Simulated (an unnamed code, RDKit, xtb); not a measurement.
# C3H9FO2Si2: ranking a sample of isomers

Which of a sample of isomers of C3H9FO2Si2 is the most stable in the gas at 298.15 K, and what are its properties? The sample is small against all isomers, and the most stable one of this formula need not be in it.

Plan: many cheap relaxations first (GFN2-xTB), then density-functional screening, relaxation at PBE-D3(BJ)/def2-SVP, vibrations (at GFN2-xTB) and a final energy. The numbers are computed, not measured.

## (1) Drawing up candidates

Isomers were taken from a list of plausible structures; this is a sample, not all of them. That gives 14 candidates.

| label | SMILES | spin |
| --- | --- | --- |
| c198 | F/C=C\O[SiH2]OC[SiH3] | singlet |
| c431 | COC(=O)[Si@H](F)[SiH2]C | singlet |
| c454 | O=C(CCF)[SiH2]O[SiH3] | singlet |
| c480 | CO[C@@H]1[SiH2]O[SiH2][C@H]1F | singlet |
| c511 | CO[C@@]1(F)C[SiH2]O[SiH2]1 | singlet |
| c602 | C=C(F)[Si@H](OC)O[SiH3] | singlet |
| c620 | F/C=C\O[SiH2]CO[SiH3] | singlet |
| c649 | CO/C(=C\F)[SiH2]O[SiH3] | singlet |
| c807 | C=C(CF)O[SiH2]O[SiH3] | singlet |
| c819 | O=C(O)[C@@H]([SiH3])[C@H](F)[SiH3] | singlet |
| c858 | C=C[Si@H](F)O[SiH2]OC | singlet |
| c900 | O=C(O)[Si@H]([SiH3])CCF | singlet |
| c911 | C[C@@H]1O[SiH2]OC[Si@H]1F | singlet |
| c919 | CO[Si@]1(F)CC[SiH2]O1 | singlet |

Candidates are built by distance geometry, with a force field where one applies, in up to four conformers (letters a to d).

## (2) First filter: tight binding

All 48 starts are relaxed the same way. One of them, c431a (taken from a list of plausible isomers, embedded by distance geometry and MMFF94), in full:

File start.xyz:

```xyz
17
c431a
C      1.342927    -0.801792    -3.834584
C     -0.328540    -1.371864    -2.245574
C     -1.595194    -0.027239     1.139567
F     -3.114600    -1.527800    -3.115103
O     -0.051191    -0.972501    -3.567946
O      0.507070    -1.585223    -1.383921
Si    -2.151068    -1.622888    -1.787278
Si    -2.651567     0.096438    -0.361240
H      1.805529    -0.049204    -3.144627
H      1.433689    -0.468247    -4.822073
H      1.844261    -1.758354    -3.715607
H     -2.426077    -2.933666    -1.139708
H     -4.110192     0.028511     0.012554
H     -2.406667     1.454655    -1.016787
H     -1.770181    -0.985156     1.636679
H     -1.838013     0.783835     1.849294
H     -0.541934     0.090053     0.902343
```

Run with:

```bash
xtb start.xyz --gfn 2 --opt
```

Output, shortened:

```text
* xtb version 6.7.1
[...]
          :  # basis functions                  53          :
[...]
          :  # electrons                        48          :
[...]
          :  Hamiltonian                  GFN2-xTB          :
[...]
          :  net charge                          0          :
          :  unpaired electrons                  0          :
[...]
   *** convergence criteria satisfied after 13 iterations ***
[...]
   *** GEOMETRY OPTIMIZATION CONVERGED AFTER 13 ITERATIONS ***
[...]
   *** convergence criteria satisfied after 3 iterations ***
[...]
         ::                     SUMMARY                     ::
         :::::::::::::::::::::::::::::::::::::::::::::::::::::
         :: total energy             -27.380880418619 Eh    ::
         :: gradient norm              0.000401752386 Eh/a0 ::
         :: HOMO-LUMO gap              3.341890234460 eV    ::
         ::.................................................::
         :: SCC energy               -27.607126711787 Eh    ::
         :: -> isotropic ES            0.078721980521 Eh    ::
         :: -> anisotropic ES         -0.001668672521 Eh    ::
         :: -> anisotropic XC          0.000923036203 Eh    ::
         :: -> dispersion             -0.011487561870 Eh    ::
         :: repulsion energy           0.226246293169 Eh    ::
         :: add. restraining           0.000000000000 Eh    ::
         :: total charge               0.000000000000 e     ::
         :::::::::::::::::::::::::::::::::::::::::::::::::::::
[...]
        24        2.0000           -0.3742779             -10.1846 (HOMO)
        25                         -0.2514657              -6.8427 (LUMO)
[...]
     #   Z          covCN         q      C6AA      α(0)
     1   6          3.652     0.039    20.225     6.458
     2   6          2.612     0.233    23.126     7.865
     3   6          3.650    -0.210    25.027     7.186
     4   9          0.705    -0.278    12.088     4.105
     5   8          1.711    -0.264    18.376     5.788
     6   8          0.859    -0.437    22.423     6.349
     7  14          3.449     0.458   104.171    19.892
     8  14          3.648     0.391   100.256    19.198
     9   1          0.924     0.058     2.223     2.332
    10   1          0.925     0.064     2.148     2.292
    11   1          0.924     0.060     2.195     2.317
    12   1          0.919    -0.055     4.218     3.212
    13   1          0.916    -0.091     5.253     3.585
    14   1          0.915    -0.076     4.802     3.427
[...]
     #   Z sym  total        # sym  WBO       # sym  WBO       # sym  WBO
 ---------------------------------------------------------------------------
     1   6      3.932 --    10      0.982     9      0.977    11      0.977
                             5      0.952
     2   6      3.844 --     6      1.773     5      1.165     7      0.776
     3   6      3.979 --    16      0.989    15      0.985    17      0.984
                             8      0.934
     4   9      1.188 --     7      1.111
     5   8      2.320 --     2      1.165     1      0.952     6      0.176
     6   8      2.030 --     2      1.773     5      0.176
     7  14      3.770 --     4      1.111    12      0.885     8      0.807
                             2      0.776
     8  14      3.655 --     3      0.934    13      0.892    14      0.886
                             7      0.807
     9   1      0.996 --     1      0.977
[...]
molecular dipole:
                 x           y           z       tot (Debye)
 q only:       -0.594       0.463       0.253
   full:       -0.018       0.356       0.173       1.007
molecular quadrupole (traceless):
[...]
          | TOTAL ENERGY              -27.380880418619 Eh   |
          | GRADIENT NORM               0.000401752386 Eh/α |
          | HOMO-LUMO GAP               3.341890234460 eV   |
           -------------------------------------------------
[...]
```

## (3) What the search left

48 of the 48 relaxations converged; 2 ended on a minimum already found. 46 distinct structures remain, the lowest 22 here:

| label | start | SMILES after | spin | energy (kcal/mol) |
| --- | --- | --- | --- | --- |
| c919a | drawn | CO[Si@]1(F)CC[SiH2]O1 | singlet | 0.0 |
| c919b | drawn | CO[Si@]1(F)CC[SiH2]O1 | singlet | 0.2 |
| c858a | drawn | C=C[Si@H](F)O[SiH2]OC | singlet | 8.5 |
| c858c | drawn | C=C[Si@H](F)O[SiH2]OC | singlet | 9.2 |
| c858b | drawn | C=C[Si@H](F)O[SiH2]OC | singlet | 9.2 |
| c858d | drawn | C=C[Si@H](F)O[SiH2]OC | singlet | 9.7 |
| c911c | drawn | C[C@@H]1O[SiH2]OC[Si@H]1F | singlet | 25.8 |
| c911a | drawn | C[C@@H]1O[SiH2]OC[Si@H]1F | singlet | 26.1 |
| c911b | drawn | C[C@@H]1O[SiH2]OC[Si@H]1F | singlet | 26.5 |
| c807a | drawn | C=C(CF)O[SiH2]O[SiH3] | singlet | 31.9 |
| c807b | drawn | C=C(CF)O[SiH2]O[SiH3] | singlet | 32.4 |
| c807d | drawn | C=C(CF)O[SiH2]O[SiH3] | singlet | 32.6 |
| c807c | drawn | C=C(CF)O[SiH2]O[SiH3] | singlet | 33.1 |
| c602a | drawn | C=C(F)[Si@H](OC)O[SiH3] | singlet | 48.5 |
| c602b | drawn | C=C(F)[Si@H](OC)O[SiH3] | singlet | 49.7 |
| c602c | drawn | C=C(F)[Si@H](OC)O[SiH3] | singlet | 50.0 |
| c602d | drawn | C=C(F)[Si@H](OC)O[SiH3] | singlet | 50.1 |
| c511c | drawn | CO[C@@]1(F)C[SiH2]O[SiH2]1 | singlet | 60.6 |
| c511d | drawn | CO[C@@]1(F)C[SiH2]O[SiH2]1 | singlet | 60.7 |
| c511b | drawn | CO[C@@]1(F)C[SiH2]O[SiH2]1 | singlet | 61.6 |
| c454d | drawn | O=C(CCF)[SiH2]O[SiH3] | singlet | 66.8 |
| c454b | drawn | O=C(CCF)[SiH2]O[SiH3] | singlet | 66.9 |

## (4) Second filter: single points

A choice of the minima (the low ones first, few conformers of a pattern, up to a cap) and the lowest that fell apart get a single point at r2SCAN-D4/def2-SVP on the tight-binding geometry, and one at HF/STO-3G for comparison. The lowest singlets are also tried as triplets at the same geometry (label ending in t). Within 30 kcal/mol but not screened, among others: c858b, c858d, c911b. The first, c919a:

File input.yaml:

```yaml
crystal:
  periodic: [false, false, false]
  atoms:
    - {symbol: C, position_ang: [2.035118, -0.255878, -1.778398]}
    - {symbol: C, position_ang: [-0.299664, -1.598331, 1.506132]}
    - {symbol: C, position_ang: [-0.538256, -0.942743, 2.877469]}
    - {symbol: F, position_ang: [2.622570, -1.427450, 1.092011]}
    - {symbol: O, position_ang: [1.049554, -0.616481, -0.843882]}
    - {symbol: O, position_ang: [1.210183, 0.663079, 1.562163]}
    - {symbol: Si, position_ang: [1.200208, -0.740195, 0.749038]}
    - {symbol: Si, position_ang: [0.156381, 0.835366, 2.814100]}
    - {symbol: H, position_ang: [2.294001, 0.798036, -1.669841]}
    - {symbol: H, position_ang: [1.624479, -0.433649, -2.772196]}
    - {symbol: H, position_ang: [2.932809, -0.858465, -1.636294]}
    - {symbol: H, position_ang: [-1.168480, -1.440563, 0.867802]}
    - {symbol: H, position_ang: [-0.181554, -2.675201, 1.610289]}
    - {symbol: H, position_ang: [0.012367, -1.504062, 3.635241]}
    - {symbol: H, position_ang: [-1.589221, -1.000906, 3.159132]}
    - {symbol: H, position_ang: [0.971610, 1.209572, 3.962014]}
    - {symbol: H, position_ang: [-0.811292, 1.844719, 2.394209]}
basis:
  gaussian:
    orbitals: def2-SVP
hamiltonian:
  xc: r2scan
  dispersion: d4
scf:
  lower_state_search: "off"
```

Run with:

```bash
dft run input.yaml --threads 4 --pin off --max-ram 7830MiB --events-out events.jsonl --progress --plain --runs-dir runs
```

Output, shortened:

```text
Warning: RAYON_NUM_THREADS=4 ignored (pool sized by the plan → 4); use --threads N
Functional definition: r2SCAN
  name "r2SCAN"
[...]
1822 factors; their error is unknown
[...]
mean field -25809.95397558 eV, -948.4983139873 hartree, gradient 3.0e-6 eV, S^2 0.000000; 0 other end points of the search recorded, 0 dependent functions left out
reference -25809.95398843 eV, -948.4983144595 hartree; 40, 40 occupied and 125, 125 virtual orbitals, 1822 factors
Total energy: -25810.07358284 eV, -948.5027094730 hartree
Checks for a lower state left out: stability, starts, cluster_reference, orbital_swaps, neighbouring_geometries, increment
```

It took 2.9 s on 4 threads of Arm Neoverse V1, shared host; peak memory 0.24 GiB.

Relative energies in kcal/mol, each column from its lowest structure that stays in one piece:

| label | SMILES | spin | GFN2-xTB | HF/STO-3G | r2SCAN-D4/def2-SVP |
| --- | --- | --- | --- | --- | --- |
| c919a | CO[Si@]1(F)CC[SiH2]O1 | singlet | 0.0 | 0.0 | 0.0 |
| c919b | CO[Si@]1(F)CC[SiH2]O1 | singlet | 0.2 | 0.3 | 0.4 |
| c858a | C=C[Si@H](F)O[SiH2]OC | singlet | 8.5 | 59.6 | 27.5 |
| c858c | C=C[Si@H](F)O[SiH2]OC | singlet | 9.2 | 59.7 | 28.2 |
| c911a | C[C@@H]1O[SiH2]OC[Si@H]1F | singlet | 26.1 | 36.1 | 50.7 |
| c911c | C[C@@H]1O[SiH2]OC[Si@H]1F | singlet | 25.8 | 36.3 | 51.3 |
| c858at | C=C[Si@H](F)O[SiH2]OC | triplet | – | – | 122.5 |
| c919at | CO[Si@]1(F)CC[SiH2]O1 | triplet | – | – | 159.4 |

Measured from c919a, GFN2-xTB misplaces c911c by 26 kcal/mol against r2SCAN-D4/def2-SVP, so minima dropped on its energies alone could hide the lowest isomer.

## (5) Third filter: density-functional geometries

3 candidates are relaxed at PBE-D3(BJ)/def2-SVP (chosen among the lowest in one piece, one conformer a pattern). The first, c919a:

Edit input.yaml of step 4 so:

```diff
@@ -21,8 +21,5 @@
 basis:
-  gaussian:
-    orbitals: def2-SVP
-hamiltonian:
-  xc: r2scan
-  dispersion: d4
-scf:
-  lower_state_search: "off"
+  gaussian: {orbitals: def2-SVP}
+hamiltonian: {xc: pbe, dispersion: d3bj}
+scf: {lower_state_search: off}
+relax: {f_tol: 0.006}
```

Run with:

```bash
dft run input.yaml --threads 4 --pin off --max-ram 7830MiB --events-out events.jsonl --progress --plain --runs-dir runs
```

Output, shortened:

```text
Warning: RAYON_NUM_THREADS=4 ignored (pool sized by the plan → 4); use --threads N
[...]
Functional definition: PBE
  name "PBE"
[...]
1822 factors; their error is unknown
[...]
mean field -25796.60954678 eV, -948.0079152742 hartree, gradient 3.5e-6 eV, S^2 0.000000; 0 other end points of the search recorded, 0 dependent functions left out
[...]
reference -25796.60959081 eV, -948.0079168924 hartree; 40, 40 occupied and 125, 125 virtual orbitals, 1822 factors
relax step   1: F+E_penalty+E_count = -25797.05217042 eV  Δ(F+E_penalty+E_count) = +0.000e0 eV  max|allowed force component| = 1.365e0 eV/Å  Δτ_max = 0.0000 Å  (21 SCF iters, accepted)
[...]
relax step   5: F+E_penalty+E_count = -25797.37274500 eV  Δ(F+E_penalty+E_count) = -2.844e-3 eV  max|allowed force component| = 5.989e-2 eV/Å  Δτ_max = 0.0479 Å  (20 SCF iters, accepted)
[...]
Atom 8 at     2.166451     0.888807    -1.537975 Å, force    -0.000127     0.000166    -0.000071 eV/Å
Atom 9 at     1.694826    -0.302510    -2.804452 Å, force     0.000416    -0.000003     0.000430 eV/Å
Atom 10 at     3.023090    -0.694620    -1.653440 Å, force    -0.000663     0.000257    -0.000191 eV/Å
Atom 11 at    -1.183621    -1.395052     0.860835 Å, force     0.000997    -0.000449    -0.001460 eV/Å
Atom 12 at    -0.292286    -2.735817     1.621981 Å, force    -0.000117    -0.000208     0.000460 eV/Å
Atom 13 at     0.106081    -1.446226     3.682052 Å, force    -0.000260     0.000478     0.001402 eV/Å
Atom 14 at    -1.555648    -0.960013     3.272794 Å, force     0.000020     0.000439    -0.000055 eV/Å
Atom 15 at     0.877839     1.349397     3.965775 Å, force     0.000107    -0.000552    -0.000469 eV/Å
Atom 16 at    -0.850378     1.842706     2.298306 Å, force     0.000705     0.001023     0.000101 eV/Å
Dipole moment:    -0.275360    -0.029073     0.016601 e Å
Checks for a lower state left out: stability, starts, cluster_reference, orbital_swaps, neighbouring_geometries, increment
```

Run time: 33 s. Hardware: 4 threads of Arm Neoverse V1, shared host; peak memory 0.23 GiB.

Energy change by step (eV): 0.0000, -0.2508, -0.3112, -0.3177, -0.3206, -0.3221, -0.3227, -0.3232, -0.3234, -0.3237, -0.3239, -0.3240, -0.3241, -0.3242, -0.3242, -0.3242, -0.3242.

After the run. Some bond lengths: C2–C3 1.555 Å, C1–O5 1.421 Å, C2–Si7 1.877 Å, F4–Si7 1.639 Å, O5–Si7 1.654 Å, O6–Si7 1.679 Å, C3–Si8 1.911 Å, O6–Si8 1.702 Å, C1–H9 1.112 Å, C1–H10 1.109 Å, C1–H11 1.112 Å, C2–H12 1.111 Å, C2–H13 1.109 Å, C3–H14 1.111 Å, C3–H15 1.109 Å, Si8–H16 1.501 Å. Some angles: C2–C3–Si8 107.1°, C3–C2–Si7 106.8°, C1–O5–Si7 124.4°, C2–Si7–F4 113.7°, C2–Si7–O5 112.3°, C2–Si7–O6 102.8°, F4–Si7–O5 108.2°, F4–Si7–O6 107.3°, O5–Si7–O6 112.5°, Si7–O6–Si8 113.7°.

## (6) Ranking at PBE-D3(BJ)/def2-SVP

| label | spin | r2SCAN-D4/def2-SVP (kcal/mol) | PBE-D3(BJ)/def2-SVP, relaxed (kcal/mol) | time |
| --- | --- | --- | --- | --- |
| c919a | singlet | 0.0 | 0.0 | 33 s |
| c858a | singlet | 27.5 | 26.3 | 86 s |
| c911a | singlet | 50.7 | 46.1 | 22 s |

c919a: Some bond lengths: C2–C3 1.555 Å, C1–O5 1.421 Å, C2–Si7 1.877 Å, F4–Si7 1.639 Å, O5–Si7 1.654 Å, O6–Si7 1.679 Å, C3–Si8 1.911 Å, O6–Si8 1.702 Å, C1–H9 1.112 Å, C1–H10 1.109 Å, C1–H11 1.112 Å, C2–H12 1.111 Å, C2–H13 1.109 Å, C3–H14 1.111 Å, C3–H15 1.109 Å, Si8–H16 1.501 Å. Some angles: C2–C3–Si8 107.1°, C3–C2–Si7 106.8°, C1–O5–Si7 124.4°, C2–Si7–F4 113.7°, C2–Si7–O5 112.3°, C2–Si7–O6 102.8°, F4–Si7–O5 108.2°, F4–Si7–O6 107.3°, O5–Si7–O6 112.5°, Si7–O6–Si8 113.7°.

c858a: Bond lengths: C1–C2 1.350 Å, C3–O6 1.424 Å, C2–Si7 1.865 Å, F4–Si7 1.648 Å, O5–Si7 1.663 Å, O5–Si8 1.675 Å, O6–Si8 1.675 Å, C1–H9 1.105 Å, C1–H10 1.104 Å, C2–H11 1.107 Å, Si7–H12 1.493 Å, Si8–H13 1.494 Å, Si8–H14 1.501 Å, C3–H15 1.108 Å, C3–H16 1.112 Å, C3–H17 1.114 Å. Some angles: C1–C2–Si7 124.5°, C3–O6–Si8 123.3°, C2–Si7–F4 108.8°, C2–Si7–O5 113.0°, F4–Si7–O5 106.9°, Si7–O5–Si8 140.6°, O5–Si8–O6 111.3°, C1–C2–H11 118.3°, Si7–C2–H11 117.2°, C2–C1–H9 122.1°.

c911a: Some bond lengths: C1–C2 1.521 Å, C2–O5 1.452 Å, C3–O6 1.437 Å, O5–Si7 1.685 Å, O6–Si7 1.683 Å, C2–Si8 1.911 Å, C3–Si8 1.911 Å, F4–Si8 1.649 Å, C1–H9 1.109 Å, C1–H10 1.109 Å, C1–H11 1.109 Å, C2–H12 1.119 Å, Si7–H13 1.508 Å, Si7–H14 1.489 Å, C3–H15 1.111 Å, C3–H16 1.118 Å. Some angles: C1–C2–O5 108.9°, C1–C2–Si8 115.0°, O5–C2–Si8 105.7°, C2–O5–Si7 119.8°, C3–O6–Si7 119.0°, O6–C3–Si8 110.3°, O5–Si7–O6 108.6°, C2–Si8–C3 106.1°, C2–Si8–F4 110.7°, C3–Si8–F4 108.9°.

## (7) Are they minima? Harmonic frequencies

The lowest few in one piece go on as finalists. In this search the thermal terms come from GFN2-xTB at its own nearest minimum. The first, c919a:

File start.xyz:

```xyz
17
c919a
C      2.034842    -0.194261    -1.754900
C     -0.332237    -1.631084     1.534953
C     -0.506850    -0.929719     2.912315
F      2.577894    -1.711621     1.081405
O      1.059433    -0.780704    -0.904725
O      1.315426     0.608822     1.480950
Si     1.199567    -0.893775     0.739932
Si     0.186385     0.842515     2.733182
H      2.166451     0.888807    -1.537975
H      1.694826    -0.302510    -2.804452
H      3.023090    -0.694620    -1.653440
H     -1.183621    -1.395052     0.860835
H     -0.292286    -2.735817     1.621981
H      0.106081    -1.446226     3.682052
H     -1.555648    -0.960013     3.272794
H      0.877839     1.349397     3.965775
H     -0.850378     1.842706     2.298306
```

Run with:

```bash
xtb start.xyz --gfn 2 --ohess tight
```

Output, shortened:

```text
* xtb version 6.7.1
[...]
          :  # basis functions                  53          :
[...]
          :  # electrons                        48          :
[...]
          :  Hamiltonian                  GFN2-xTB          :
[...]
          :  net charge                          0          :
          :  unpaired electrons                  0          :
[...]
   *** convergence criteria satisfied after 14 iterations ***
[...]
   *** GEOMETRY OPTIMIZATION CONVERGED AFTER 19 ITERATIONS ***
[...]
   *** convergence criteria satisfied after 3 iterations ***
[...]
         ::                     SUMMARY                     ::
         :::::::::::::::::::::::::::::::::::::::::::::::::::::
         :: total energy             -27.533205356807 Eh    ::
         :: gradient norm              0.000297313476 Eh/a0 ::
         :: HOMO-LUMO gap              5.555860784358 eV    ::
         ::.................................................::
         :: SCC energy               -27.767015523590 Eh    ::
         :: -> isotropic ES            0.090326047696 Eh    ::
         :: -> anisotropic ES         -0.000833721347 Eh    ::
         :: -> anisotropic XC         -0.002786474024 Eh    ::
         :: -> dispersion             -0.012548582397 Eh    ::
         :: repulsion energy           0.233810166783 Eh    ::
         :: add. restraining           0.000000000000 Eh    ::
         :: total charge              -0.000000000000 e     ::
         :::::::::::::::::::::::::::::::::::::::::::::::::::::
[...]
        24        2.0000           -0.3957401             -10.7686 (HOMO)
        25                         -0.1915659              -5.2128 (LUMO)
[...]
molecular dipole:
                 x           y           z       tot (Debye)
 q only:       -0.455       0.327       0.030
   full:       -0.493       0.085      -0.112       1.304
molecular quadrupole (traceless):
[...]
          | TOTAL ENERGY              -27.533205356812 Eh   |
          | TOTAL ENTHALPY            -27.400643601591 Eh   |
          | TOTAL FREE ENERGY         -27.448928012903 Eh   |
          | GRADIENT NORM               0.000297307265 Eh/α |
[...]
```

## (8) Zero-point energy and free-energy terms

As xtb prints them, at 298.15 K, with its own treatment of low modes:

| label | SMILES | spin | lowest mode (cm⁻¹) | zero-point (kcal/mol) | G − E (kcal/mol) |
| --- | --- | --- | --- | --- | --- |
| c919a | CO[Si@]1(F)CC[SiH2]O1 | singlet | 47 | 75.8 | 52.9 |
| c858a | C=C[Si@H](F)O[SiH2]OC | singlet | 28 | 72.5 | 48.2 |
| c911a | C[C@@H]1O[SiH2]OC[Si@H]1F | singlet | 53 | 74.1 | 51.8 |

## (9) Last filter: a higher level

Each finalist gets a single point at CCSD(T)/def2-SVP + MP2/def2-TZVPP - MP2/def2-SVP.

c919a, CCSD(T)/def2-SVP:

File input.yaml:

```yaml
crystal:
  periodic: [false, false, false]
  atoms:
    - {symbol: C, position_ang: [2.034842, -0.194261, -1.754900]}
    - {symbol: C, position_ang: [-0.332237, -1.631084, 1.534953]}
    - {symbol: C, position_ang: [-0.506850, -0.929719, 2.912315]}
    - {symbol: F, position_ang: [2.577894, -1.711621, 1.081405]}
    - {symbol: O, position_ang: [1.059433, -0.780704, -0.904725]}
    - {symbol: O, position_ang: [1.315426, 0.608822, 1.480950]}
    - {symbol: Si, position_ang: [1.199567, -0.893775, 0.739932]}
    - {symbol: Si, position_ang: [0.186385, 0.842515, 2.733182]}
    - {symbol: H, position_ang: [2.166451, 0.888807, -1.537975]}
    - {symbol: H, position_ang: [1.694826, -0.302510, -2.804452]}
    - {symbol: H, position_ang: [3.023090, -0.694620, -1.653440]}
    - {symbol: H, position_ang: [-1.183621, -1.395052, 0.860835]}
    - {symbol: H, position_ang: [-0.292286, -2.735817, 1.621981]}
    - {symbol: H, position_ang: [0.106081, -1.446226, 3.682052]}
    - {symbol: H, position_ang: [-1.555648, -0.960013, 3.272794]}
    - {symbol: H, position_ang: [0.877839, 1.349397, 3.965775]}
    - {symbol: H, position_ang: [-0.850378, 1.842706, 2.298306]}
basis:
  gaussian: {orbitals: def2-SVP}
correlation: {method: ccsd_t, frozen_orbitals: {F: 1, O: 1, H: 0, C: 1, Si: 5}}
```

Run with:

```bash
dft run input.yaml --threads 4 --pin off --max-ram 7830MiB --events-out events.jsonl --progress --plain --runs-dir runs
```

Output, shortened:

```text
Warning: RAYON_NUM_THREADS=4 ignored (pool sized by the plan → 4); use --threads N
Functional definition: HF
  name "HF"
[...]
1622 factors; integrals over basis functions are off by at most 1.2e-3 eV
[...]
mean field -25731.41505989 eV, -945.6120620713 hartree, gradient 7.4e-7 eV, S^2 0.000000; 0 other end points of the search recorded, 0 dependent functions left out
16 core orbitals not correlated: weight in the atoms' cores, before any rotation towards them, 1.000 or more for the frozen orbitals, at most 0.000 for the correlated occupied ones
reference -25731.41505989 eV, -945.6120620713 hartree; 24, 24 occupied and 125, 125 virtual orbitals, 1622 factors
second order -31.46361296 eV of doubles, -0.00000000 eV of singles
cycle   1  -32.28585805 eV  change   -8.2e-1 eV  update   1.3e-1
[...]
cycle   9  -33.27462162 eV  change   -3.2e-6 eV  update   1.5e-5
perturbative correction -0.86324117 eV, -0.0317235279 hartree
Total energy: -25765.55292268 eV, -946.8666053895 hartree
```

Run time: 72 s. Hardware: 4 threads of Arm Neoverse V1, shared host; peak memory 1.8 GiB.

(Continued in part 2 of 2.)
